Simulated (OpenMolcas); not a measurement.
**Fe²⁺ with 5 ligands (fluoride): CASSCF and CASPT2 levels and susceptibility**

Aim: the ligand-field states of Fe²⁺ in this surrounding, its lowest levels with spin-orbit coupling and its magnetic susceptibility.

Program: OpenMolcas 26.06. Level of theory: state-averaged CASSCF and CASPT2, spin-orbit coupling by RASSI with atomic mean-field integrals. These are calculated values, not measurements, unless marked.

**1. The system**

| Property | Result |
| --- | --- |
| Species | Fe²⁺ (iron, Z = 26, 24 electrons) |
| Basis | ANO-RCC-VDZP [5s4p2d1f], 104 functions with the ligands |
| Scalar Hamiltonian | DKH2, point nucleus |
| Inactive shells | 1s 2s 2p 3s 3p of the metal, and all ligand shells |
| Active space | 6 electrons in 5 orbitals (3d) |
| Some configurations of this space | 3d6 |
| Orbitals | optimised for each spin and parity, averaged over all roots |

The outer shells:

3d6
```
3d [↑↓][↑ ][↑ ][↑ ][↑ ]
```

Fe²⁺ is taken with 5 ligands (fluoride, oxide on the axis) in square pyramid coordination (C4v) at 2.1 Å, the axial distance 2.167 Å. A charge of +0.8 e stands 2.4 Å behind each ligand. Ligand basis ANO-RCC-VDZP. The distances are assumed, not relaxed.

```xyz
6

Fe    0.0000    0.0000    0.0000
F     2.1000    0.0000    0.0000
F     0.0000    2.1000    0.0000
F    -2.1000    0.0000    0.0000
F     0.0000   -2.1000    0.0000
O     0.0000    0.0000    2.1672
```

The work runs as a chain of OpenMolcas steps in one folder; each step below is one input file. Labels, J, g values, rates, χT and fits are worked out afterwards by a script from the matrices that RASSI stores.

**2. Basis and integrals**

Contents of a.inp:

```
&GATEWAY
Coord
6

Fe 0.0 0.0 0.0
F 2.100000 0.000000 0.000000
F 0.000000 2.100000 0.000000
F -2.100000 0.000000 0.000000
F 0.000000 -2.100000 0.000000
O 0.000000 0.000000 2.167200
Basis=Fe.ANO-RCC-VDZP,F.ANO-RCC-VDZP,O.ANO-RCC-VDZP
Group=NoSym
NoMove
AngMom=0.0 0.0 0.0
AMFI
RICD
XField
5 Angstrom 0
4.500000 0.000000 0.000000 0.800000
0.000000 4.500000 0.000000 0.800000
-4.500000 0.000000 0.000000 0.800000
0.000000 -4.500000 0.000000 0.800000
0.000000 0.000000 4.567200 0.800000
&SEWARD
```

Started as:

```console
$ OMP_NUM_THREADS=1 MOLCAS_MEM=2457 MOLCAS_PROJECT=a pymolcas a.inp > a.log
```

Standard output:

```text
Basis set label: FE.ANO-RCC...5S4P2D1F.

      Electronic valence basis set:
      ------------------
      Associated Effective Charge  26.000000 au
      Associated Actual Charge     26.000000 au
      Nuclear Model: Point charge

      Shell  nPrim  nBasis  Cartesian Spherical Contaminant
         s      21       5        X
         p      15       4        X
         d      10       2                 X
         f       6       1                 X
                  Relativistic Douglas-Kroll-Hess integrals:
                    - DKH order of Hamiltonian: 2
                    - DKH order of Properties : 0
                  Atomic mean-field integrals
```

**3. CASSCF: quintets, 5 roots**

Contents of a.inp:

```
&RASSCF
FileOrb=start.orb
Symmetry=1
Spin=5
nActEl=6 0 0
Inactive=34
Ras2=5
CIRoot=5 5 1
SDav=5
CIMx=300
Iter=150 100
PrWF=0.3
OrbListing=Nothing
MaxOrb=0
LevShft=1.0
>>> COPY $Project.JobIph JOB001
```

Started as:

```console
$ OMP_NUM_THREADS=1 MOLCAS_MEM=2457 MOLCAS_PROJECT=a pymolcas a.inp > a.log
```

start.orb holds start orbitals that the driver prepared beforehand, or those of the step before.

Standard output, shortened:

```text
[...]
      Number of active orbitals                  5
[...]
      Spin quantum number                      2.0
[...]
      Active orbitals                            5
[...]
      Number of CSFs                             5
      Number of root(s) required                 5
[...]
      Convergence after 21 iterations
[...]
      Natural orbitals and occupation numbers for root  1
      sym 1:   1.000000   1.000000   1.000000   2.000000   1.000000
      Natural orbitals and occupation numbers for root  2
      sym 1:   2.000000   1.000000   1.000000   1.000000   1.000000
      Natural orbitals and occupation numbers for root  3
      sym 1:   2.000000   1.000000   1.000000   1.000000   1.000000
::    RASSCF root number  1 Total energy:  -1745.72390073
::    RASSCF root number  2 Total energy:  -1745.72390073
::    RASSCF root number  3 Total energy:  -1745.72191937
::    RASSCF root number  4 Total energy:  -1745.71379299
::    RASSCF root number  5 Total energy:  -1745.69367718
```

**4. Reference wave functions, triplets, 45 roots**

Contents of a.inp:

```
&RASSCF
FileOrb=start.orb
Symmetry=1
Spin=3
nActEl=6 0 0
Inactive=34
Ras2=5
CIRoot=45 45 1
SDav=45
CIMx=300
Iter=150 100
PrWF=0.3
OrbListing=Nothing
MaxOrb=0
LevShft=1.0
>>> COPY $Project.JobIph JOB002
```

Standard output, shortened:

```text
[...]
      Number of active orbitals                  5
[...]
      Spin quantum number                      1.0
[...]
      Active orbitals                            5
[...]
      Number of CSFs                            45
      Number of root(s) required                45
[...]
      Convergence after 15 iterations
[...]
      Natural orbitals and occupation numbers for root  1
      sym 1:   1.873499   1.112528   0.176289   1.844672   0.993012
      Natural orbitals and occupation numbers for root  2
      sym 1:   1.873499   1.844672   0.176289   1.112528   0.993012
      Natural orbitals and occupation numbers for root  3
      sym 1:   1.233236   1.714500   0.942606   1.714500   0.395159
::    RASSCF root number  1 Total energy:  -1745.63965767
::    RASSCF root number  2 Total energy:  -1745.63965767
::    RASSCF root number  3 Total energy:  -1745.63199691
[...]
::    RASSCF root number 27 Total energy:  -1745.58076679
::    RASSCF root number 28 Total energy:  -1745.57648238
::    RASSCF root number 29 Total energy:  -1745.57648238
::    RASSCF root number 30 Total energy:  -1745.57495753
```

**5. Reference wave functions, singlets, 50 roots**

Contents of a.inp:

```
&RASSCF
FileOrb=start.orb
Symmetry=1
Spin=1
nActEl=6 0 0
Inactive=34
Ras2=5
CIRoot=50 50 1
SDav=50
CIMx=300
Iter=150 100
PrWF=0.3
OrbListing=Nothing
MaxOrb=0
LevShft=1.0
>>> COPY $Project.JobIph JOB003
```

Standard output, shortened:

```text
[...]
      Number of active orbitals                  5
[...]
      Spin quantum number                      0.0
[...]
      Active orbitals                            5
[...]
      Number of CSFs                            50
      Number of root(s) required                50
[...]
      Convergence after 13 iterations
[...]
      Natural orbitals and occupation numbers for root  1
      sym 1:   1.913643   0.103382   1.913643   1.926948   0.142383
      Natural orbitals and occupation numbers for root  2
      sym 1:   1.930935   1.016780   1.946831   0.105935   0.999519
      Natural orbitals and occupation numbers for root  3
      sym 1:   1.946831   1.930935   0.105935   1.016780   0.999519
::    RASSCF root number  1 Total energy:  -1745.60500142
::    RASSCF root number  2 Total energy:  -1745.59435920
::    RASSCF root number  3 Total energy:  -1745.59435920
[...]
::    RASSCF root number 27 Total energy:  -1745.51063307
::    RASSCF root number 28 Total energy:  -1745.51017297
::    RASSCF root number 29 Total energy:  -1745.49479240
::    RASSCF root number 30 Total energy:  -1745.49479240
```

**6. State interaction with spin-orbit coupling**

Contents of a.inp:

```
&RASSI
NrOfJobIphs=3 5 45 50
1 2 3 4 5
1 2 3 4 5 6 7 8 9 10 11 12 13 14 15 16 17 18 19 20 21 22 23 24 25 26 27
28 29 30 31 32 33 34 35 36 37 38 39 40 41 42 43 44 45
1 2 3 4 5 6 7 8 9 10 11 12 13 14 15 16 17 18 19 20 21 22 23 24 25 26 27
28 29 30 31 32 33 34 35 36 37 38 39 40 41 42 43 44 45 46 47 48 49 50
IphNames
JOB001
JOB002
JOB003
EJob
SpinOrbit
DIPRint=1.0
SOCoupling=1000.0
Subsets=2
Property=9
'ANGMOM' 1 'ANGMOM' 2 'ANGMOM' 3 'MLTPL  1' 1 'MLTPL  1' 2 'MLTPL  1' 3
'AMFI' 1 'AMFI' 2 'AMFI' 3
SOProperty=3
'ANGMOM' 1 'ANGMOM' 2 'ANGMOM' 3
```

Standard output:

```text
SPIN-FREE ENERGIES:
  (Shifted by EMIN (a.u.) =      -1745.7239007326)

 SF State       Relative EMIN(au)   Rel lowest level(eV)    D:o, cm**(-1)

     1             0.0000000000        0.0000000000              0.0000
     2             0.0000000000        0.0000000000              0.0000
     3             0.0019813580        0.0539154982            434.8578
     4             0.0101077464        0.2750457924           2218.3939
     5             0.0302235489        0.8224246622           6633.3022
     6             0.0842430670        2.2923706356          18489.2161
     7             0.0842430670        2.2923706356          18489.2161
     8             0.0919038208        2.5008303661          20170.5572
     9             0.0942841071        2.5656012563          20692.9697
    10             0.0965694388        2.6277882999          21194.5420
    11             0.0973243703        2.6483310322          21360.2303
    12             0.0973243703        2.6483310322          21360.2303
    13             0.1042535348        2.8368832018          22881.0061
    14             0.1042535348        2.8368832018          22881.0061
    15             0.1094714268        2.9788692770          24026.2010
    16             0.1116139998        3.0371716579          24496.4415
    17             0.1126892915        3.0664318361          24732.4407
    18             0.1135726600        3.0904695195          24926.3177
    19             0.1135726600        3.0904695195          24926.3177
    20             0.1138754150        3.0987079028          24992.7647
    51             0.1188993145        3.2354151725          26095.3832
    22             0.1215942624        3.3087484405          26686.8559
    21             0.1215942624        3.3087484405          26686.8559
    24             0.1247291651        3.3940534869          27374.8875
    23             0.1247291651        3.3940534869          27374.8875
    25             0.1275588265        3.4710524962          27995.9264
    26             0.1290076336        3.5104765475          28313.9028
    52             0.1295415359        3.5250047691          28431.0808
    53             0.1295415359        3.5250047691          28431.0808
    27             0.1309876469        3.5643554537          28748.4655
    28             0.1318801460        3.5886415910          28944.3464
    29             0.1318801460        3.5886415910          28944.3464
    30             0.1352652074        3.6807538049          29687.2815
    54             0.1378484263        3.7510467716          30254.2325
    31             0.1393570126        3.7920974972          30585.3290
    32             0.1431339419        3.8948729779          31414.2691
    55             0.1439435268        3.9169029067          31591.9525
    56             0.1448749730        3.9422488478          31796.3813
    57             0.1464485265        3.9850674210          32141.7364
    58             0.1464485265        3.9850674210          32141.7364
Eigenvalues of complex Hamiltonian:
   -----------------------------------
  (Shifted by EMIN (a.u.) =      -1745.7239007326)

 SO State       Relative EMIN(au)   Rel lowest level(eV)    D:o, cm**(-1)

     1            -0.0012689940        0.0000000000              0.0000
     2            -0.0012689940        0.0000000000              0.0000
     3            -0.0011696528        0.0027032127             21.8029
     4            -0.0007728063        0.0135019565            108.9006
     5            -0.0005588138        0.0193249876            155.8665
     6            -0.0005588138        0.0193249876            155.8665
     7            -0.0002625795        0.0273859357            220.8825
     8             0.0001498858        0.0386096859            311.4081
     9             0.0007458395        0.0548264146            442.2049
    10             0.0007458395        0.0548264146            442.2049
    11             0.0018923004        0.0860232046            693.8239
    12             0.0019452607        0.0874643282            705.4474
    13             0.0022447368        0.0956134855            771.1748
    14             0.0022447368        0.0956134855            771.1748
    15             0.0023412727        0.0982403625            792.3620
    16             0.0101448390        0.3105862185           2505.0468
    17             0.0101468725        0.3106415523           2505.4931
    18             0.0103207373        0.3153726547           2543.6520
    19             0.0103207373        0.3153726547           2543.6520
    20             0.0103767941        0.3168980399           2555.9551
    21             0.0301695270        0.8554857388           6899.9578
    22             0.0301864289        0.8559456635           6903.6674
    23             0.0301864289        0.8559456635           6903.6674
    24             0.0302367941        0.8573161689           6914.7212
    25             0.0302368339        0.8573172533           6914.7300
    26             0.0830282810        2.2938457104          18501.1134
    27             0.0831768416        2.2978882502          18533.7186
    28             0.0839923978        2.3200806640          18712.7125
    29             0.0839923978        2.3200806640          18712.7125
    30             0.0844690646        2.3330514299          18817.3288
    31             0.0851434004        2.3514010420          18965.3284
    32             0.0915325854        2.5252596221          20367.5924
    33             0.0918131976        2.5328954697          20429.1797
    34             0.0918131976        2.5328954697          20429.1797
    35             0.0940476844        2.5936989524          20919.5929
    36             0.0940476844        2.5936989522          20919.5929
    37             0.0941120946        2.5954516420          20933.7293
    38             0.0961771527        2.6516447363          21386.9571
    39             0.0961771527        2.6516447362          21386.9571
    40             0.0962563796        2.6538006097          21404.3454
    41             0.0970472237        2.6753205758          21577.9157
Weights of the five most important spin-orbit-free states for each spin-orbit state.

 SO State  Total energy (au)           Spin-free states, spin, and weights
 -------------------------------------------------------------------------------------------------------
    1        -0.001269       2 2.0  0.4678    1 2.0  0.4582    3 2.0  0.0718    4 2.0  0.0008    5 2.0  0.0006
    2        -0.001269       1 2.0  0.4678    2 2.0  0.4582    3 2.0  0.0718    4 2.0  0.0008    5 2.0  0.0006
    3        -0.001170       2 2.0  0.4312    1 2.0  0.4312    3 2.0  0.1271    4 2.0  0.0096   25 1.0  0.0004
    4        -0.000773       1 2.0  0.4929    2 2.0  0.4929    4 2.0  0.0117    5 2.0  0.0015    6 1.0  0.0002
    5        -0.000559       2 2.0  0.9204    3 2.0  0.0480    4 2.0  0.0193    1 2.0  0.0108    5 2.0  0.0006
    6        -0.000559       1 2.0  0.9204    3 2.0  0.0480    4 2.0  0.0193    2 2.0  0.0108    5 2.0  0.0006
    7        -0.000263       2 2.0  0.4409    1 2.0  0.4409    3 2.0  0.0829    4 2.0  0.0342    8 1.0  0.0002
    8         0.000150       1 2.0  0.4356    2 2.0  0.4356    3 2.0  0.1282   39 1.0  0.0001   29 1.0  0.0001
    9         0.000746       1 2.0  0.4918    2 2.0  0.4918    4 2.0  0.0105    3 2.0  0.0051   20 1.0  0.0002
   10         0.000746       2 2.0  0.4918    1 2.0  0.4918    4 2.0  0.0105    3 2.0  0.0051   20 1.0  0.0002
   11         0.001892       3 2.0  0.9110    2 2.0  0.0389    1 2.0  0.0389    5 2.0  0.0053    4 2.0  0.0046
   12         0.001945       3 2.0  0.8659    1 2.0  0.0637    2 2.0  0.0637    5 2.0  0.0053   18 1.0  0.0003
```

These steps: 48 s of run time, 1 thread of Arm Neoverse V2, shared host.

States without spin-orbit coupling:

```csv
state,degeneracy,E (cm-1),free-ion L (%)
quintet,2,0,D (100)
quintet,1,435,D (100)
quintet,1,2218,D (100)
quintet,1,6633,D (100)
triplet,2,18489,H (62)
triplet,1,20171,H (76)
triplet,1,20693,H (79)
triplet,1,21195,H (52)
triplet,2,21360,H (83)
triplet,2,22881,H (69)
triplet,1,24026,H (96)
triplet,1,24496,H (83)
triplet,1,24732,G (59)
triplet,2,24926,P (40)
triplet,1,24993,P (59)
singlet,1,26095,G (49)
triplet,2,26687,G (64)
triplet,2,27375,F (41)
triplet,1,27996,F (87)
triplet,1,28314,F (65)
singlet,2,28431,I (64)
triplet,1,28748,G (98)
triplet,2,28944,F (57)
triplet,1,29687,H (50)
```

With spin-orbit coupling:

```csv
E (cm-1),Degeneracy,2S+1,g
0.0,2,5,0.00 0.00 9.07
21.8,1,5,
108.9,1,5,
155.9,2,5,0.00 0.00 0.96
220.9,1,5,
311.4,1,5,
442.2,2,5,0.00 0.00 5.88
693.8,1,5,
705.4,1,5,
771.2,2,5,0.00 0.00 4.00
792.4,1,5,
2505,1,5,
2505,1,5,
2544,2,5,0.00 0.00 3.99
2556,1,5,
6900,1,5,
6904,2,5,0.00 0.00 3.74
6915,2,5,0.00 0.00 7.48
18501,1,3,
18534,1,3,
18713,2,3,0.00 0.00 3.78
18817,1,3,
18965,1,3,
20368,1,3,
```

The table of states holds 24 of 76 computed; the rest, higher up, is left out. Principal g values are given for doublets only; a zero marks a field direction without first-order Zeeman splitting.

Powder χT (cm³ K/mol): 2.73 at 2 K, 2.96 at 5 K, 3.26 at 10 K, 3.55 at 20 K, 3.91 at 50 K, 4.17 at 100 K, 4.24 at 150 K, 4.25 at 200 K, 4.23 at 250 K, 4.21 at 300 K.

The orbitals of the open shell are 94 to 99 % metal; the Mulliken charge of the metal is +1.59 e.

[end of part 1 of 2]
